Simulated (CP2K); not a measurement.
# Si2H4SOF2 (SMILES O[SiH2]S[SiH](F)F) at PM3

What is the energy change on altering one bond length of Si2H4SOF2 at PM3? 

The calculation is run with CP2K 2026.2.

4 further runs of the same task are left out: 1 that didn't finish, 3 set aside as unsound or not needed.

### Step 1. The system as given

The species is Si2H4SOF2 (10 atoms), meant as a singlet with charge 0. SMILES: `O[SiH2]S[SiH](F)F`. The shape comes from a force field and isn't a relaxed structure. This is one conformer, not always the lowest.

Bond lengths: O1–Si2 1.684 Å, Si2–S3 2.131 Å, S3–Si4 2.159 Å, Si4–F5 1.633 Å, Si4–F6 1.633 Å, O1–H7 0.995 Å, Si2–H8 1.466 Å, Si2–H9 1.494 Å, Si4–H10 1.476 Å. Some angles: O1–Si2–S3 103.2°, Si2–S3–Si4 89.1°, S3–Si4–F5 110.0°, S3–Si4–F6 108.4°, F5–Si4–F6 108.6°, O1–Si2–H8 108.1°, O1–Si2–H9 108.0°, S3–Si2–H8 112.2°, S3–Si2–H9 111.5°, Si2–O1–H7 112.3°.

### Step 2. Energy and forces at PM3

Contents of job.inp:

```
&GLOBAL
  PROJECT job
  RUN_TYPE ENERGY_FORCE
  PRINT_LEVEL MEDIUM
&END

&FORCE_EVAL
  METHOD QS
  &DFT
    &QS
      METHOD PM3
      EPS_DEFAULT 1.0E-10
      &SE
        &COULOMB
          CUTOFF [angstrom] 50
          RC_RANGE [angstrom] 0
        &END
        &EXCHANGE
          CUTOFF [angstrom] 50
          RC_RANGE [angstrom] 0
        &END
      &END
    &END
    &POISSON
      PERIODIC NONE
      POISSON_SOLVER ANALYTIC
    &END
    &SCF
      SCF_GUESS ATOMIC
      EPS_SCF 1.0E-06
      MAX_SCF 150
      ADDED_MOS 8
      &DIAGONALIZATION
        ALGORITHM STANDARD
      &END
      &MIXING
        METHOD DIRECT_P_MIXING
        ALPHA 0.4
      &END
    &END
    &PRINT
      &MOMENTS
        PERIODIC F
        REFERENCE COM
        MAX_MOMENT 1
      &END
      &MO ON
        ENERGIES T
        OCCUPATION_NUMBERS T
        NDIGITS 6
        &EACH
          QS_SCF 0
        &END
        ADD_LAST NUMERIC
      &END
      &HIRSHFELD OFF
      &END
    &END
  &END
  &SUBSYS
    &CELL
      ABC 13.6 11.2 11.4
      PERIODIC NONE
    &END
    &COORD
      UNIT bohr
      O     -5.0240259    -0.3649061     1.3777993
      Si    -1.8933166    -0.8420620     1.0737424
      S     -0.8046454     1.8991748    -1.6667384
      Si     3.0880015     0.8093697    -1.1117259
      F      3.4893793    -2.1342567    -1.9488746
      F      4.8637771     2.5921373    -2.8971391
      H     -5.6916661     0.8303457     0.0888171
      H     -0.7092142    -0.3866380     3.5362445
      H     -1.4977969    -3.4702931     0.1228322
      H      3.8491831     1.1816457     1.5448511
    &END
    &TOPOLOGY
      &CENTER_COORDINATES
      &END
    &END
  &END
  &PRINT
    &FORCES ON
    &END
  &END
&END
```

On the command line:

```sh
OMP_NUM_THREADS=1 cp2k.psmp job.inp > job.out
```

Log:

```text
CP2K| version string:                                       CP2K version 2026.2
[...]
 GLOBAL| Method name                                                        CP2K
[...]
 GLOBAL| Run type                                                   ENERGY_FORCE
[...]
                             - Atoms:                                         10
[...]
                             - Spherical basis functions:                     28
[...]
 Number of electrons:                                                         38
[...]
     1 P_Mix/Diag. 0.40E+00    0.0     0.74292933       -52.4914393359 -5.25E+01
[...]
    16 DIIS/Diag.  0.19E-06    0.0     0.00000096       -57.7690393080 -2.47E-11
  *** SCF run converged in    16 steps ***
  Core-core repulsion energy [eV]:                           2599.10325588781143
  Core Hamiltonian energy [eV]:                             -2639.96969433553022
  Two-electron integral energy [eV]:                        -3062.21813037101947
  Electronic energy [eV]:                                   -4171.07875952104041
  Total energy [eV]:                                        -1571.97550363322830
  Atomic reference energy [eV]:                              1561.23828579399924
  Heat of formation [kcal/mol]:                              -247.60614518085046
[...]
 SE_DIPOLE| Moment [Debye]         -1.03646761       0.43883256      -1.25121400
 SE_DIPOLE| Derivative [a.u.]       0.00000000       0.00000000       0.00000000
 ENERGY| Total FORCE_EVAL ( QS ) energy [hartree]            -57.769039307954969
 FORCES| Atomic forces [hartree/bohr]
 FORCES|   Atom     x               y               z               |f|
 FORCES|      1 -3.10703644E-02  2.69860557E-02 -2.45029135E-02   4.78957985E-02
 FORCES|      2 -1.59684779E-02 -9.74118421E-03  5.10710922E-03   1.93898303E-02
 FORCES|      3 -3.99739426E-03  1.78679578E-02 -1.61941548E-02   2.44436848E-02
 FORCES|      4  3.17219338E-02 -4.57475751E-03 -2.88838308E-02   4.31449322E-02
 FORCES|      5  4.89156985E-03  2.52504586E-02  3.06242459E-03   2.59015745E-02
 FORCES|      6 -9.81018479E-03 -2.13985336E-02  1.24247349E-02   2.66178700E-02
 FORCES|      7  1.12885250E-02 -2.82129105E-02  3.07432431E-02   4.32266829E-02
 FORCES|      8  7.08493811E-03 -1.73778552E-03  8.01786548E-03   1.08398530E-02
 FORCES|      9  4.27718261E-03 -3.28117974E-03  1.44473497E-03   5.58101162E-03
 FORCES|     10  1.58227188E-03 -1.15812104E-03  8.78078680E-03   8.99705760E-03
 FORCES| Sum     1.11022302E-16  6.86950496E-16  2.63677968E-16
 FORCES| Total atomic force                                       7.44145824E-16
[...]
```

Wall time 0.46 s (1 thread of Arm Neoverse N1, shared host); peak memory 0.14 GiB.

### Step 3. The distorted shape at the same level

Contents of molecule.inp:

```
&GLOBAL
  PROJECT molecule
  RUN_TYPE ENERGY_FORCE
  PRINT_LEVEL MEDIUM
&END GLOBAL
&FORCE_EVAL
  METHOD QS
  &DFT
    CHARGE 0
    MULTIPLICITY 1
    &QS
      METHOD PM3
      EPS_DEFAULT 1.0E-10
      &SE
        &COULOMB
          CUTOFF [angstrom] 50
          RC_RANGE [angstrom] 0
        &END COULOMB
        &EXCHANGE
          CUTOFF [angstrom] 50
          RC_RANGE [angstrom] 0
        &END EXCHANGE
      &END SE
    &END QS
    &POISSON
      PERIODIC NONE
      POISSON_SOLVER ANALYTIC
    &END POISSON
    ! SCF settings
    &SCF
      SCF_GUESS ATOMIC
      EPS_SCF 1.0E-06
      MAX_SCF 150
      ADDED_MOS 8
      &DIAGONALIZATION
        ALGORITHM STANDARD
      &END DIAGONALIZATION
      &MIXING
        METHOD DIRECT_P_MIXING
        ALPHA 0.4
      &END MIXING
    &END SCF
    &PRINT
      &MOMENTS
        PERIODIC F
        REFERENCE COM
        MAX_MOMENT 1
      &END MOMENTS
      &MO ON
        ENERGIES T
        OCCUPATION_NUMBERS T
        NDIGITS 6
        &EACH
          QS_SCF 0
        &END EACH
        ADD_LAST NUMERIC
      &END MO
      &HIRSHFELD OFF
      &END HIRSHFELD
    &END PRINT
  &END DFT
  &SUBSYS
    &CELL
      ABC [angstrom] 13.9 12.1 12.3
      PERIODIC NONE
    &END CELL
    &COORD
      UNIT bohr
      O     -5.6772456    -2.0096897     3.0221294
      Si    -2.5465363    -2.4868456     2.7180725
      S     -0.8046454     1.8991748    -1.6667384
      Si     3.0880015     0.8093697    -1.1117259
      F      3.4893793    -2.1342567    -1.9488746
      F      4.8637771     2.5921373    -2.8971391
      H     -6.3448859    -0.8144379     1.7331472
      H     -1.3624340    -2.0314216     5.1805746
      H     -2.1510167    -5.1150767     1.7671623
      H      3.8491831     1.1816457     1.5448511
    &END COORD
    &TOPOLOGY
      &CENTER_COORDINATES
      &END CENTER_COORDINATES
    &END TOPOLOGY
  &END SUBSYS
  ! extra output
  &PRINT
    &FORCES ON
    &END FORCES
  &END PRINT
&END FORCE_EVAL
```

On the command line:

```sh
OMP_NUM_THREADS=1 cp2k.psmp -i molecule.inp -o molecule.out
```

Log:

```text
CP2K| version string:                                       CP2K version 2026.2
[...]
 GLOBAL| Method name                                                        CP2K
[...]
 GLOBAL| Run type                                                   ENERGY_FORCE
[...]
                             - Atoms:                                         10
[...]
                             - Spherical basis functions:                     28
[...]
 Number of electrons:                                                         38
[...]
     1 P_Mix/Diag. 0.40E+00    0.0     0.68679863       -52.5509826146 -5.26E+01
[...]
    20 DIIS/Diag.  0.10E-06    0.0     0.00000092       -57.6778315597 -1.28E-13
  *** SCF run converged in    20 steps ***
  Core-core repulsion energy [eV]:                           2404.32897559445246
  Core Hamiltonian energy [eV]:                             -2639.70242205870500
  Two-electron integral energy [eV]:                        -2668.24033624019785
  Electronic energy [eV]:                                   -3973.82259017880415
  Total energy [eV]:                                        -1569.49361458435123
  Atomic reference energy [eV]:                              1561.23828579399924
  Heat of formation [kcal/mol]:                              -190.37241952113808
[...]
 SE_DIPOLE| Moment [Debye]          1.47785993       3.47860254      -4.51375642
 SE_DIPOLE| Derivative [a.u.]       0.00000000       0.00000000       0.00000000
 ENERGY| Total FORCE_EVAL ( QS ) energy [hartree]            -57.677831559683973
 FORCES| Atomic forces [hartree/bohr]
 FORCES|   Atom     x               y               z               |f|
 FORCES|      1 -3.96790501E-03  3.57279392E-02 -3.84007075E-02   5.26008008E-02
 FORCES|      2 -1.17247078E-02  1.65903576E-02 -2.01508303E-02   2.86140647E-02
 FORCES|      3 -2.37058881E-02 -3.08426207E-02  3.37723335E-02   5.15151132E-02
 FORCES|      4  1.21384835E-02 -4.95553611E-04 -2.64148054E-02   2.90745645E-02
 FORCES|      5  4.76944990E-03  2.13937330E-02  4.12793651E-03   2.23042445E-02
 FORCES|      6 -7.10482639E-03 -2.03345254E-02  1.14928169E-02   2.44142647E-02
 FORCES|      7  9.33608440E-03 -2.86822609E-02  3.11139757E-02   4.33349057E-02
 FORCES|      8  9.70789786E-03  5.37121623E-03  1.59286587E-03   1.12084997E-02
 FORCES|      9  7.08819879E-03  3.27722595E-03 -5.91021049E-03   9.79353664E-03
 FORCES|     10  3.46321288E-03 -2.00551126E-03  8.77662523E-03   9.64598721E-03
 FORCES| Sum    -8.37871439E-16 -6.24500451E-16  3.33066907E-16
 FORCES| Total atomic force                                       1.09679667E-15
[...]
```

Run time: 0.46 s. Hardware: 1 thread of Arm Neoverse N1, shared host; peak memory 0.14 GiB.

### Step 4. What came out

Level: PM3.

```
                                                          quantity            value
                                         first shape: total energy     -57.76904 Eh
                                        first shape: dipole moment           1.68 D
                                          first shape: HOMO energy         -9.21 eV
                                          first shape: LUMO energy         -1.78 eV
                                        first shape: HOMO–LUMO gap          7.43 eV
            first shape: heat of formation at this unrelaxed shape  -247.6 kcal/mol
                             first shape: largest force on an atom       2.463 eV/Å
                                     distorted shape: total energy     -57.67783 Eh
                                    distorted shape: dipole moment           5.89 D
                                      distorted shape: HOMO energy         -8.46 eV
                                      distorted shape: LUMO energy         -2.82 eV
                                    distorted shape: HOMO–LUMO gap          5.63 eV
        distorted shape: heat of formation at this unrelaxed shape  -190.4 kcal/mol
                         distorted shape: largest force on an atom       2.705 eV/Å
energy change with the Si2–S3 bond stretched from 2.131 to 3.409 Å         2.482 eV
```

One bond (distorted shape) is far stretched, which a spin-restricted single reference describes badly. With the Si2–S3 bond stretched from 2.131 to 3.409 Å the energy rises by 2.48 eV (57 kcal/mol). The first shape isn't relaxed at this level, so the change isn't measured from a minimum. A restricted reference can't describe the breaking bond well at this length. The largest force (first shape) is 2.46 eV/Å: the shape isn't a stationary point for this species at this level.
